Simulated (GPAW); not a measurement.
The system is RuS.

```
Ru S
1.0
     3.36897    0.00000    0.00000
    -1.68448    2.91761    0.00000
     0.00000    0.00000    3.28795
Ru S
1 1
Direct
  0.00000 0.00000 0.00000
  0.66667 0.33333 0.50000
```

The cell comes from a database or a generator and needn't be the stable form of this composition.

| Property | Result |
| --- | --- |
| Program | GPAW 26.7.0 |
| Task | relaxation of cell and atoms |
| Functional | PBE |
| Potentials or basis | GPAW PAW data sets (gpaw-data 1.2.1) |
| Cutoff | 600 eV |
| Basis | pw |
| k mesh | 9 × 9 × 8 |
| Occupations | fermi-dirac, width 0.05 eV |
| Spin | no spin polarisation |

At the start: pressure -14.4 GPa; volume 16.16 Å³/atom.

How do energy, volume and symmetry change on relaxing?

Over 5 steps the energy falls by 81.2 meV/atom and the volume is 14.54 Å³/atom (-10.0 %); space group P-6m2 (No. 187, to 0.05 Å).

Step by step:
```
step  energy change (eV)  largest force (eV/Å)  pressure (GPa)  volume (Å³)
   1              0.0000                0.0000          -14.35        32.32
   2             -0.0792                0.0000          -10.97        31.33
   3             -0.1587                0.0000            2.62        28.67
   4             -0.1623                0.0000           -0.31        29.13
   5             -0.1623                0.0000           -0.01        29.08
```

Final structure:
```
Ru S
1.0
     3.26134    0.00000    0.00000
    -1.63067    2.82441    0.00000
     0.00000    0.00000    3.15745
Ru S
1 1
Direct
  0.00000 0.00000 0.00000
  0.66667 0.33333 0.50000
```

Caveat: the real-space grid changes only in steps as the cell moves.

The PBE cell relaxation behind this (2 atoms in its input) needed 1.9 min of wall time on one thread of Arm Neoverse V1. The host was shared with other jobs.
